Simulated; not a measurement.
# ZrTiTe4: a trial structure relaxed, part 2 of 4

Where does this trial cell of ZrTiTe4 go when cell and atoms are let free?

DFT PBE, scalar-relativistic, plane waves, PAW.

## 3. Coarse relaxation

input.yaml

```yaml
crystal:
  lattice:
    - [0.0, 4.46339282, 4.46339282]
    - [4.46339282, 0.0, 4.46339282]
    - [4.46339282, 4.46339282, 0.0]
  atoms:
    - { symbol: Zr, position: [0.0, 0.0, 0.0] }
    - { symbol: Ti, position: [0.25, 0.25, 0.25] }
    - { symbol: Te, position: [0.61858081, 0.61858081, 0.61858081] }
    - { symbol: Te, position: [0.61858081, 0.61858081, 0.14425757] }
    - { symbol: Te, position: [0.61858081, 0.14425757, 0.61858081] }
    - { symbol: Te, position: [0.14425757, 0.61858081, 0.61858081] }
basis:
  ecutwfc: 420
kpoints:
  mp_grid: { grid: [4, 4, 4] }
hamiltonian:
  xc: pbe
scf:
  occupations: { method: gaussian, width: 0.1 }
  lower_state_search: "off"
output:
  forces: true
  stress: true
  eigenvalues: true
relax:
  adjacent_minimum: "off"
  f_tol: 0.04
  max_steps: 70
  cell: { stress_tol: 0.4 }
```

Launch:

```bash
$ dft run input.yaml --threads 1 --pin off --max-ram 2560MiB --backend cpu --events-out ev --progress --plain --runs-dir out
```

Log:

```text
Warning: RAYON_NUM_THREADS=1 ignored (pool sized by the plan → 1); use --threads N
Engine: dft, x86_64-unknown-linux-gnu
Pseudopotentials: kind: paw
Pseudopotential: Zr, paw, valence charge 12, recommended cutoff 420 eV (normal), Zr.paw
Pseudopotential: Ti, paw, valence charge 12, recommended cutoff 420 eV (normal), Ti.paw
Pseudopotential: Te, paw, valence charge 16, recommended cutoff 420 eV (normal), Te.paw
Functional definition: PBE
  parameter kappa = 0.804
  parameter beta = 0.06672455060314922
  exchange = pbe_x(kappa = kappa, mu = beta*pi^2/3)
  correlation = pbe_c(beta = beta)
Crystal: 6 atoms, lattice volume = 177.838 Å³
Basis set: ecut = 420 eV, 3479 PW (Γ), exchange–correlation on 90×90×90 points (8 copies of the dense FFT grid, shifted against one another)
Bands: 53, of which v1, the nominal top of the filled ones, is band 44 counted from 1 (43 counted from 0)
Symmetry: 24 space group operations
Space group: F-43m (ITA 216), of the structure as read, at distance tolerance 5.6e-5 Å
k-points: 8 of 64 (time reversal used)
Non-local potential: Zr, projectors of the file, l = 0: 3, l = 1: 2, l = 2: 2, l = 3: 2
Non-local potential: Ti, projectors of the file, l = 0: 3, l = 1: 2, l = 2: 3, l = 3: 1
Non-local potential: Te, projectors of the file, l = 0: 2, l = 1: 2, l = 2: 2, l = 3: 2
PAW form: soft (Blöchl's): semilocal exchange-correlation on the pseudo side does not see the compensation charge
PAW one-centre angular grid: Zr, 590 points (default); XC on 64 Gauss nodes
PAW one-centre angular grid: Ti, 590 points (default); XC on 64 Gauss nodes
PAW one-centre angular grid: Te, 590 points (default); XC on 64 Gauss nodes
Initial density: superposition of atomic densities (neutral atoms: chi_scale 0, normalization atom), corrected by the library's trained network
Initial wavefunctions: pseudopotential atomic-orbital guess
Functional: x = pbe(κ = 0.804, μ = 0.2195149727645171), c = pbe(β = 0.06672455060314922)
SCF iter   1: F=—  HF=-34597.903922 eV  |F-HF|=—  |Δ(HF+E_count)|=         —  Δρ=9.22e-3  dr2=4.50e-1  ethr=1.77e-3  ⟨swp⟩=6.2  Hψ=1605  notcnv=0
preconditioner: auto → Kerker (q_TF=auto, 2.426 Å⁻¹)  [metal: Δε(μ)=0.041 eV  Ē_g=5.759 eV  σ=0.100 eV  W_gap=0.23  n_scr=50 (ndim 8)  ℏωp=15.8 eV  f_vac=0.000  D(μ)=13.51/eV (n_scr^D=168)]
SCF iter   2: F=—  HF=-34597.887460 eV  |F-HF|=—  |Δ(HF+E_count)|=   1.65e-2  Δρ=4.15e-3  dr2=9.66e-2  ethr=5.11e-4  ⟨swp⟩=1.0  Hψ=488  notcnv=0
SCF iter   3: F=—  HF=-34597.883486 eV  |F-HF|=—  |Δ(HF+E_count)|=   3.97e-3  Δρ=4.78e-4  dr2=6.25e-4  ethr=1.10e-4  ⟨swp⟩=1.6  Hψ=422  notcnv=0
SCF iter   4: F=—  HF=-34597.883565 eV  |F-HF|=—  |Δ(HF+E_count)|=   7.89e-5  Δρ=1.71e-4  dr2=5.53e-5  ethr=7.10e-7  ⟨swp⟩=3.4  Hψ=841  notcnv=0
SCF iter   5: F=—  HF=-34597.883611 eV  |F-HF|=—  |Δ(HF+E_count)|=   4.59e-5  Δρ=6.99e-5  dr2=1.49e-5  ethr=6.28e-8  ⟨swp⟩=2.0  Hψ=745  notcnv=0
SCF iter   6: F=—  HF=-34597.883612 eV  |F-HF|=—  |Δ(HF+E_count)|=   9.18e-7  Δρ=1.15e-5  dr2=2.47e-7  ethr=1.70e-8  ⟨swp⟩=1.4  Hψ=416  notcnv=0
SCF iter   7: F=—  HF=-34597.883612 eV  |F-HF|=—  |Δ(HF+E_count)|=   6.88e-8  Δρ=5.60e-6  dr2=1.07e-7  ethr=1.14e-10  ⟨swp⟩=10.6  Hψ=1813  notcnv=0
SCF iter   8: F=-34597.883612 eV  HF=-34597.883612 eV  |F-HF|=4.66e-10  |Δ(HF+E_count)|=  8.44e-10  Δρ=9.56e-7  dr2=2.23e-9  ethr=1.14e-10  ⟨swp⟩=3.9  Hψ=1086  notcnv=0
SCF 1 converged in 8 iterations: F = -34597.883612 eV  dr2 = 2.23e-9
relax step   1: F+E_penalty+E_count = -34597.88361223 eV  Δ(F+E_penalty+E_count) = +0.000e0 eV  max|allowed force component| = 1.010e0 eV/Å  Δτ_max = 0.0000 Å  P = -2.775 GPa  Ω = 177.838 Å³  (8 SCF iters, dr2 threshold 1.00e-7 eV, accepted)
Crystal: 6 atoms, lattice volume = 164.196 Å³
Basis set: ecut = 420 eV, 3143 PW (Γ), exchange–correlation on 90×90×90 points (8 copies of the dense FFT grid, shifted against one another)
Initial density: handed on by an earlier stage of this run
Initial wavefunctions: those handed on with the density
iter 1 solved again at ethr=2.07e-3 eV; its pass at ethr=3.10e-3 eV (dr2=1.82e0 eV) is discarded
SCF iter   1: F=—  HF=-34598.172658 eV  |F-HF|=—  |Δ(HF+E_count)|=         —  Δρ=1.73e-2  dr2=1.79e0  ethr=2.07e-3  ⟨swp⟩=1.0  Hψ=2072  notcnv=0
preconditioner: auto → Resta (q_TF=auto, 2.459 Å⁻¹)  ε∞=8.5  [insulator: Δε(μ)=0.145 eV  Ē_g=5.981 eV  σ=0.100 eV  W_gap=0.68  n_scr=50 (ndim 8)  ℏωp=16.4 eV  f_vac=0.000  D(μ)=6.88/eV (n_scr^D=58)  ε∞_Penn≈8.5]
SCF iter   2: F=—  HF=-34598.023061 eV  |F-HF|=—  |Δ(HF+E_count)|=   1.50e-1  Δρ=7.87e-3  dr2=3.58e-1  ethr=2.04e-3  ⟨swp⟩=1.8  Hψ=449  notcnv=0
preconditioner: auto → Kerker (q_TF=auto, 2.459 Å⁻¹)  [metal: Δε(μ)=0.035 eV  Ē_g=6.076 eV  σ=0.100 eV  W_gap=0.20  n_scr=50 (ndim 8)  ℏωp=16.4 eV  f_vac=0.000  D(μ)=10.10/eV (n_scr^D=112)]
SCF iter   3: F=—  HF=-34597.993079 eV  |F-HF|=—  |Δ(HF+E_count)|=   3.00e-2  Δρ=1.28e-3  dr2=4.30e-3  ethr=4.06e-4  ⟨swp⟩=1.9  Hψ=518  notcnv=0  defer=2
SCF iter   4: F=—  HF=-34597.994067 eV  |F-HF|=—  |Δ(HF+E_count)|=   9.88e-4  Δρ=5.03e-4  dr2=5.96e-4  ethr=4.89e-6  ⟨swp⟩=2.0  Hψ=549  notcnv=0  defer=2
SCF iter   5: F=—  HF=-34597.994138 eV  |F-HF|=—  |Δ(HF+E_count)|=   7.09e-5  Δρ=1.58e-4  dr2=7.23e-5  ethr=6.77e-7  ⟨swp⟩=2.2  Hψ=577  notcnv=0  defer=2
SCF iter   6: F=—  HF=-34597.994141 eV  |F-HF|=—  |Δ(HF+E_count)|=   3.07e-6  Δρ=3.42e-5  dr2=4.11e-6  ethr=8.22e-8  ⟨swp⟩=2.0  Hψ=511  notcnv=0  defer=2
SCF iter   7: F=-34597.994141 eV  HF=-34597.994141 eV  |F-HF|=8.48e-8  |Δ(HF+E_count)|=   1.57e-7  Δρ=9.05e-6  dr2=2.21e-7  ethr=6.82e-10  ⟨swp⟩=9.8  Hψ=2018  notcnv=0
SCF 2 converged in 7 iterations: F = -34597.994141 eV  dr2 = 2.21e-7
relax step   2: F+E_penalty+E_count = -34597.99414104 eV  Δ(F+E_penalty+E_count) = -1.105e-1 eV  max|allowed force component| = 1.302e0 eV/Å  Δτ_max = 0.1951 Å  P = +1.107 GPa  Ω = 164.196 Å³  energy of the carried Pulay correction = +2.063e-3 eV  (7 SCF iters, dr2 threshold 6.00e-7 eV, accepted)
Crystal: 6 atoms, lattice volume = 166.924 Å³
Basis set: ecut = 420 eV, 3287 PW (Γ), exchange–correlation on 90×90×90 points (8 copies of the dense FFT grid, shifted against one another)
iter 1 solved again at ethr=1.64e-4 eV; its pass at ethr=3.10e-3 eV (dr2=1.44e-1 eV) is discarded
SCF iter   1: F=—  HF=-34598.412734 eV  |F-HF|=—  |Δ(HF+E_count)|=         —  Δρ=5.22e-3  dr2=1.54e-1  ethr=1.64e-4  ⟨swp⟩=1.2  Hψ=1941  notcnv=0
preconditioner: auto → Kerker (q_TF=auto, 2.452 Å⁻¹)  [metal: Δε(μ)=0.035 eV  Ē_g=6.133 eV  σ=0.100 eV  W_gap=0.20  n_scr=50 (ndim 8)  ℏωp=16.3 eV  f_vac=0.000  D(μ)=12.52/eV (n_scr^D=136)]
SCF iter   2: F=—  HF=-34598.399412 eV  |F-HF|=—  |Δ(HF+E_count)|=   1.33e-2  Δρ=2.90e-3  dr2=4.60e-2  ethr=1.64e-4  ⟨swp⟩=1.0  Hψ=424  notcnv=0
SCF iter   3: F=—  HF=-34598.394175 eV  |F-HF|=—  |Δ(HF+E_count)|=   5.24e-3  Δρ=4.69e-4  dr2=5.32e-4  ethr=5.23e-5  ⟨swp⟩=2.0  Hψ=520  notcnv=0
SCF iter   4: F=—  HF=-34598.394290 eV  |F-HF|=—  |Δ(HF+E_count)|=   1.15e-4  Δρ=1.55e-4  dr2=5.52e-5  ethr=6.05e-7  ⟨swp⟩=2.0  Hψ=533  notcnv=0
SCF iter   5: F=—  HF=-34598.394293 eV  |F-HF|=—  |Δ(HF+E_count)|=   3.29e-6  Δρ=3.84e-5  dr2=3.85e-6  ethr=6.27e-8  ⟨swp⟩=2.5  Hψ=771  notcnv=0
SCF iter   6: F=-34598.394294 eV  HF=-34598.394294 eV  |F-HF|=1.17e-7  |Δ(HF+E_count)|=   1.73e-7  Δρ=7.98e-6  dr2=1.82e-7  ethr=6.82e-10  ⟨swp⟩=8.6  Hψ=1975  notcnv=0
SCF 3 converged in 6 iterations: F = -34598.394294 eV  dr2 = 1.82e-7
relax step   3: F+E_penalty+E_count = -34598.39429351 eV  Δ(F+E_penalty+E_count) = -4.002e-1 eV  max|allowed force component| = 1.777e-1 eV/Å  Δτ_max = 0.1101 Å  P = -1.002 GPa  Ω = 166.924 Å³  energy of the carried Pulay correction = +1.637e-3 eV  (6 SCF iters, dr2 threshold 6.00e-7 eV, accepted)
Crystal: 6 atoms, lattice volume = 164.708 Å³
Basis set: ecut = 420 eV, 3215 PW (Γ), exchange–correlation on 90×90×90 points (8 copies of the dense FFT grid, shifted against one another)
iter 1 solved again at ethr=6.35e-5 eV; its pass at ethr=3.10e-3 eV (dr2=5.58e-2 eV) is discarded
SCF iter   1: F=—  HF=-34598.416675 eV  |F-HF|=—  |Δ(HF+E_count)|=         —  Δρ=3.01e-3  dr2=5.52e-2  ethr=6.35e-5  ⟨swp⟩=1.0  Hψ=1776  notcnv=0
preconditioner: auto → Kerker (q_TF=auto, 2.458 Å⁻¹)  [metal: Δε(μ)=0.024 eV  Ē_g=6.037 eV  σ=0.100 eV  W_gap=0.13  n_scr=50 (ndim 8)  ℏωp=16.4 eV  f_vac=0.000  D(μ)=10.32/eV (n_scr^D=112)]
SCF iter   2: F=—  HF=-34598.413341 eV  |F-HF|=—  |Δ(HF+E_count)|=   3.33e-3  Δρ=1.48e-3  dr2=1.44e-2  ethr=6.27e-5  ⟨swp⟩=1.0  Hψ=424  notcnv=0
SCF iter   3: F=—  HF=-34598.412157 eV  |F-HF|=—  |Δ(HF+E_count)|=   1.18e-3  Δρ=1.32e-4  dr2=3.81e-5  ethr=1.63e-5  ⟨swp⟩=1.5  Hψ=435  notcnv=0
SCF iter   4: F=—  HF=-34598.412214 eV  |F-HF|=—  |Δ(HF+E_count)|=   5.67e-5  Δρ=3.13e-5  dr2=1.54e-6  ethr=4.33e-8  ⟨swp⟩=3.2  Hψ=852  notcnv=0
iter 5 did not close the SCF: its close was put off for the readings that it lacked (scf_convergence_deferred on its scf_iter line)
SCF iter   5: F=-34598.412213 eV  HF=-34598.412214 eV  |F-HF|=8.85e-8  |Δ(HF+E_count)|=   2.48e-7  Δρ=1.31e-5  dr2=3.93e-7  ethr=1.75e-9  ⟨swp⟩=2.0  Hψ=760  notcnv=0
SCF iter   6: F=-34598.412214 eV  HF=-34598.412214 eV  |F-HF|=1.00e-8  |Δ(HF+E_count)|=   4.94e-8  Δρ=3.25e-6  dr2=2.97e-8  ethr=4.46e-10  ⟨swp⟩=5.4  Hψ=1655  notcnv=0
SCF 4 converged in 6 iterations: F = -34598.412214 eV  dr2 = 2.97e-8
relax step   4: F+E_penalty+E_count = -34598.41221355 eV  Δ(F+E_penalty+E_count) = -1.792e-2 eV  max|allowed force component| = 2.496e-2 eV/Å  Δτ_max = 0.0121 Å  P = -0.313 GPa  Ω = 164.708 Å³  energy of the carried Pulay correction = +1.983e-3 eV  (6 SCF iters, dr2 threshold 6.00e-7 eV, accepted)
Initial wavefunctions: pseudopotential atomic-orbital guess (no wavefunctions were taken with the density)
iter 1 solved again at ethr=8.28e-7 eV; its pass at ethr=3.10e-3 eV (dr2=7.29e-4 eV) is discarded
SCF iter   1: F=—  HF=-34598.410130 eV  |F-HF|=—  |Δ(HF+E_count)|=         —  Δρ=6.97e-5  dr2=1.15e-6  ethr=8.28e-7  ⟨swp⟩=3.4  Hψ=2613  notcnv=0
eigensolver tolerance schedule: the retry pair's looser diagonalisation over-reported the residual by 634.05 of it (diagonalisation noise at 0.20 of the residual, at the tolerance the schedule requests for it); recorded, not acted on — ethr = c·dr2/N_el stays at c = 1.0e-1
preconditioner: auto → Kerker (q_TF=auto, 2.458 Å⁻¹)  [metal: Δε(μ)=0.018 eV  Ē_g=6.065 eV  σ=0.100 eV  W_gap=0.10  n_scr=50 (ndim 8)  ℏωp=16.4 eV  f_vac=0.000  D(μ)=11.01/eV (n_scr^D=112)]
SCF iter   2: F=—  HF=-34598.410191 eV  |F-HF|=—  |Δ(HF+E_count)|=   6.10e-5  Δρ=3.60e-5  dr2=3.09e-7  ethr=1.30e-9  ⟨swp⟩=2.9  Hψ=799  notcnv=0
SCF iter   3: F=—  HF=-34598.410192 eV  |F-HF|=—  |Δ(HF+E_count)|=   5.98e-7  Δρ=7.52e-6  dr2=2.70e-8  ethr=3.52e-10  ⟨swp⟩=2.0  Hψ=730  notcnv=0
iter 4 did not close the SCF: its close was put off for the readings that it lacked (scf_convergence_deferred on its scf_iter line)
SCF iter   4: F=-34598.410192 eV  HF=-34598.410192 eV  |F-HF|=7.35e-10  |Δ(HF+E_count)|=   2.13e-8  Δρ=8.46e-7  dr2=1.40e-9  ethr=3.07e-11  ⟨swp⟩=2.0  Hψ=554  notcnv=0
iter 5 did not close the SCF: its close was put off for the readings that it lacked (scf_convergence_deferred on its scf_iter line)
SCF iter   5: F=-34598.410192 eV  HF=-34598.410192 eV  |F-HF|=0.00e0  |Δ(HF+E_count)|=  1.46e-11  Δρ=1.77e-7  dr2=4.23e-11  ethr=1.59e-12  ⟨swp⟩=2.0  Hψ=582  notcnv=0
SCF iter   6: F=-34598.410192 eV  HF=-34598.410192 eV  |F-HF|=1.46e-11  |Δ(HF+E_count)|=  1.46e-11  Δρ=5.24e-8  dr2=7.24e-12  ethr=1.00e-12  ⟨swp⟩=2.4  Hψ=1255  notcnv=0
SCF 5 converged in 6 iterations: F = -34598.410192 eV  dr2 = 7.24e-12
relax step   5: F+E_penalty+E_count = -34598.41019191 eV  Δ(F+E_penalty+E_count) = +2.022e-3 eV  max|allowed force component| = 2.497e-2 eV/Å  Δτ_max = 0.0000 Å  P = -0.313 GPa  Ω = 164.708 Å³  stress off target by 3.13e-1 GPa  SCF on the basis re-selected at this cell (its energy is not comparable with the rows above)  (6 SCF iters)
basis re-selected at this cell: Δ(F+E_penalty+E_count) = +2.022e-3 eV, ΔP = +0.000 GPa vs the last step (what re-selecting the basis moved, of the pressure what is left beyond the Pulay correction that the steps carried, after the strain that the cell walked since its last selection, with what the two solves' SCF thresholds leave and, on support functions, any second-order correction that the steps lacked; it is no measure of the basis error at this ecutwfc). This SCF's stress stands 3.13e-1 GPa from its target on what of the cell is left free (relax.cell.stress_tol is 4.00e-1 GPa) and its largest allowed force component is 2.50e-2 eV/Å (relax.f_tol is 4.00e-2 eV/Å): within both
SCF converged after 6 iterations
Free energy (F): -34598.410192 eV
Harris-Foulkes:  -34598.410192 eV  (|F-HF|=1.46e-11)
Internal energy: -34598.355132 eV  (E = F + TS)
E sigma→0 (E₀):  -34598.382662 eV
Entropy (-TS):   -0.055060 eV (-9.177 meV/atom)
Fermi energy:    11.789026 eV
--- Per-component energies (eV) ---
  E_band       = -1233.023527
  E_kinetic    = 1320.456836
  E_local      = -6285.223401  (includes V_loc(G=0)·N_el)
  E_nonlocal   = -1149.393325
  E_hartree    = 3687.306707
  E_xc         = -753.154890
  E_vxc        = -725.154781  (∫ρ·V_xc dr)
  E_paw        = -22649.730297  (= ΣΔE_a)
  E_vpaw       = -1768.321547  (= ΣTr[D̂ρ^β])
  E_aug_tail   = -0.000639  (compensation charges beyond the density's cutoff)
  E_ewald      = -8768.616124
  E_smearing   = -0.055060  (= −TS)
  E_closure    = 0.000000  (closes the sum)
  Σ components = -34598.410192   (vs F -34598.410192, Δ=0.00e0)
--- Forces (eV/Å), atoms counted from 1 ---
  atom   1  Zr     0.00000000    -0.00000000    -0.00000000
  atom   2  Ti    -0.00000000     0.00000000     0.00000000
  atom   3  Te     0.02496835     0.02496835     0.02496835
  atom   4  Te    -0.02496835    -0.02496835     0.02496835
  atom   5  Te    -0.02496835     0.02496835    -0.02496835
  atom   6  Te     0.02496835    -0.02496835    -0.02496835
  max |Σ_I F_I| component: 5.20e-17 eV/Å
--- Stress (GPa, compression-positive) ---
       -0.312889       0.000000       0.000000
        0.000000      -0.312889      -0.000000
        0.000000      -0.000000      -0.312889
  P = ⅓ Tr σ = -0.3129 GPa (-3.129 kbar)
--- Band table (eV; the first three rows and the last of 8) ---
  k-point 0: bands = ["-45.9642", "-38.3519", "-26.1679", "-26.1311", "-26.1311", "-26.1311", "-26.1221", "-26.1221", "-26.0624", "-26.0624", "-26.0624", "-26.0316", "-26.0316", "-26.0316", "-26.0107", "-26.0107", "-26.0107", "-25.9964", "-25.9964", "-25.9811", "-25.9811", "-25.9811", "-22.2108", "-22.2108", "-22.2108", "-16.3096", "-16.3096", "-16.3096", "-3.0216", "0.9714", "0.9714", "0.9714", "3.5652", "5.9590", "5.9590", "5.9590", "7.1823", "7.1823", "9.8359", "11.5859", "11.5859", "11.5859", "12.5607", "12.5607", "12.8582", "12.8582", "12.8582", "13.0911", "13.0911", "13.0911", "13.4025", "13.4025", "13.4044"]
  k-point 1: bands = ["-45.9642", "-38.3519", "-26.1598", "-26.1272", "-26.1272", "-26.1263", "-26.1118", "-26.1118", "-26.0751", "-26.0641", "-26.0641", "-26.0407", "-26.0407", "-26.0316", "-26.0108", "-26.0081", "-26.0081", "-25.9973", "-25.9973", "-25.9863", "-25.9863", "-25.9811", "-22.2109", "-22.2108", "-22.2108", "-16.3100", "-16.3096", "-16.3096", "-2.7711", "-0.0242", "0.8918", "0.8918", "4.4635", "6.2883", "6.2883", "6.3712", "7.4877", "7.4877", "10.7394", "10.8761", "10.8761", "11.0714", "11.7369", "11.9962", "11.9962", "12.4541", "12.4541", "12.7160", "12.8739", "12.8739", "13.1483", "13.1994", "13.1994"]
  k-point 2: bands = ["-45.9642", "-38.3519", "-26.1524", "-26.1260", "-26.1260", "-26.1055", "-26.1033", "-26.0825", "-26.0825", "-26.0808", "-26.0808", "-26.0518", "-26.0518", "-26.0316", "-26.0108", "-26.0031", "-26.0031", "-25.9995", "-25.9995", "-25.9921", "-25.9921", "-25.9811", "-22.2109", "-22.2109", "-22.2109", "-16.3105", "-16.3097", "-16.3097", "-2.3730", "-0.8885", "0.8180", "0.8180", "4.7264", "6.5184", "6.5184", "8.2943", "8.7548", "8.7548", "8.9831", "8.9831", "9.1150", "10.4918", "11.9968", "12.0506", "12.0506", "12.2096", "12.2096", "12.5164", "12.5164", "12.7419", "13.2079", "13.2727", "13.2727"]
  k-point 7: bands = ["-45.9642", "-38.3519", "-26.1309", "-26.1301", "-26.1165", "-26.1163", "-26.0891", "-26.0885", "-26.0883", "-26.0879", "-26.0618", "-26.0614", "-26.0497", "-26.0497", "-26.0067", "-26.0067", "-26.0006", "-26.0004", "-25.9966", "-25.9963", "-25.9896", "-25.9896", "-22.2109", "-22.2109", "-22.2109", "-16.3103", "-16.3101", "-16.3099", "-1.6975", "-1.6724", "0.6317", "0.6466", "6.3859", "6.3968", "6.7844", "6.8130", "8.6852", "8.7084", "8.9971", "9.0805", "10.9919", "11.1549", "11.6342", "11.6925", "11.7766", "11.7990", "11.9263", "11.9333", "12.3145", "12.4249", "13.1272", "13.2312", "13.4587"]
--- Relaxed structure (4 steps of the walk, 4 accepted, 1 SCFs on fresh bases) ---
  F+E_penalty+E_count = -34598.41019191 eV   max|allowed force component| = 2.497e-2 eV/Å   (the final SCF, on the basis selected at the relaxed cell)
  cell:  # Å, volume = 164.7082 Å³
    - [4.980726162155439e-33, 4.350726190473509, 4.350726190473509]
    - [4.350726190473509, 5.987062138652318e-34, 4.350726190473509]
    - [4.350726190473509, 4.350726190473509, -6.623983642764268e-33]
  atoms:
    - { symbol: Zr, position: [-1.4574592237913363e-19, 2.429098706318894e-19, -7.611175946465871e-19] }
    - { symbol: Ti, position: [0.25, 0.25, 0.25] }
    - { symbol: Te, position: [0.624861378096501, 0.624861378096501, 0.624861378096501] }
    - { symbol: Te, position: [0.624861378096501, 0.624861378096501, 0.12541586571049723] }
    - { symbol: Te, position: [0.624861378096501, 0.12541586571049723, 0.6248613780965009] }
    - { symbol: Te, position: [0.12541586571049723, 0.624861378096501, 0.6248613780965009] }
```

It took 17 s on 1 thread of Intel Xeon 6975P-C (Granite Rapids), shared host; peak memory 0.48 GiB.

The steps of the relaxation:

| step | energy from step 1 (eV/cell) | largest force component (eV/Å) | pressure (GPa) | volume (Å³) |
| --- | --- | --- | --- | --- |
| 1 | 0.0000 | 1.0100 | -2.78 | 177.84 |
| 2 | -0.1105 | 1.3023 | 1.11 | 164.20 |
| 3 | -0.5107 | 0.1777 | -1.00 | 166.92 |
| 4 | -0.5286 | 0.0250 | -0.31 | 164.71 |
| 5 | -0.5266 | 0.0250 | -0.31 | 164.71 |

Step 1 is the start. Step 5 repeats the geometry before it on a plane-wave basis chosen anew for that cell, so its energy need not be comparable with the rows above.

Lengths and angles in the start's conventional setting:

|  | before | after | change |
| --- | --- | --- | --- |
| a (Å) | 8.927 | 8.701 | -2.5 % |
| b (Å) | 8.927 | 8.701 | -2.5 % |
| c (Å) | 8.927 | 8.701 | -2.5 % |
| volume (Å³/atom) | 29.64 | 27.45 | -7.4 % |
| shortest distance (Å) | 2.994 | 3.073 | +2.6 % |
| space group (0.01 Å) | F-43m | F-43m | same |

The run keeps the 24 symmetry operations of the start, so it could not have lowered the symmetry.

## 4. Spin check on a coarse mesh

input.yaml

```yaml
crystal:
  lattice:
    - [0.0, 4.3507261905, 4.3507261905]
    - [4.3507261905, 0.0, 4.3507261905]
    - [4.3507261905, 4.3507261905, 0.0]
  atoms:
    - { symbol: Zr, position: [0.0, 0.0, 0.0], spin: 1.0 }
    - { symbol: Ti, position: [0.75, 0.75, 0.75], spin: 1.0 }
    - { symbol: Te, position: [0.3751386219, 0.8745841343, 0.3751386219] }
    - { symbol: Te, position: [0.3751386219, 0.3751386219, 0.3751386219] }
    - { symbol: Te, position: [0.8745841343, 0.3751386219, 0.3751386219] }
    - { symbol: Te, position: [0.3751386219, 0.3751386219, 0.8745841343] }
basis:
  ecutwfc: 420
kpoints:
  mp_grid: { grid: [4, 4, 4] }
hamiltonian:
  xc: pbe
scf:
  occupations: { method: gaussian, width: 0.1 }
  lower_state_search: "off"
output:
  forces: true
  stress: true
  eigenvalues: true
  populations: true
magnetization:
  spin_polarized: true
```

Launch:

```bash
$ dft run input.yaml --threads 1 --pin off --max-ram 2560MiB --backend cpu --events-out ev --progress --plain --runs-dir out
```

Log, shortened:

```text
[...]
SCF converged after 22 iterations
Magnetization: 2.8094 μB (45.4047 up, 42.5953 down)
Absolute magnetization: 3.0396 μB (∫|ρ↑−ρ↓|, with the PAW one-centre terms)
Spin contamination: 0.1676 ħ² per cell (⟨S²⟩ above its minimum at these occupations)
[...]
       -0.000000       0.771222      -0.000000
       -0.000000      -0.000000       0.771222
  P = ⅓ Tr σ = 0.7712 GPa (7.712 kbar)
--- Band table (eV; the first three rows and the last of 16) ---
[...]
--- Löwdin populations: 6 sites ---
  site symbol       q [e]    m [muB]
     0     Zr     11.8201     0.5938
     1     Ti     11.6162     2.0979
     2     Te     15.9650    -0.0138
     3     Te     15.9650    -0.0138
     4     Te     15.9650    -0.0138
     5     Te     15.9650    -0.0138
  spilling = 0.007995 (of n_electrons = 88.000000)
```

Wall time 14 s (1 thread of Intel Xeon 6975P-C (Granite Rapids), shared host); peak memory 0.51 GiB.

Site by site:

```tsv
atom	moment in the atom's sphere (μB)	Löwdin electrons
Zr1	0.44	11.82
Ti2	1.85	11.62
Te3	0.00	15.97
Te4	0.00	15.97
Te5	0.00	15.97
Te6	0.00	15.97
```

The Löwdin counts miss 0.70 of the 88 electrons, which the atomic orbitals do not span, so they are no charges.

The same cell is solved with trial moments on Ti and Zr. The largest site moment that stays is 1.85 μB and the cell's total 2.81 μB. The workflow keeps spin only above 0.25 μB on a site, so spin is kept from here on.

(Continued in part 3 of 4.)
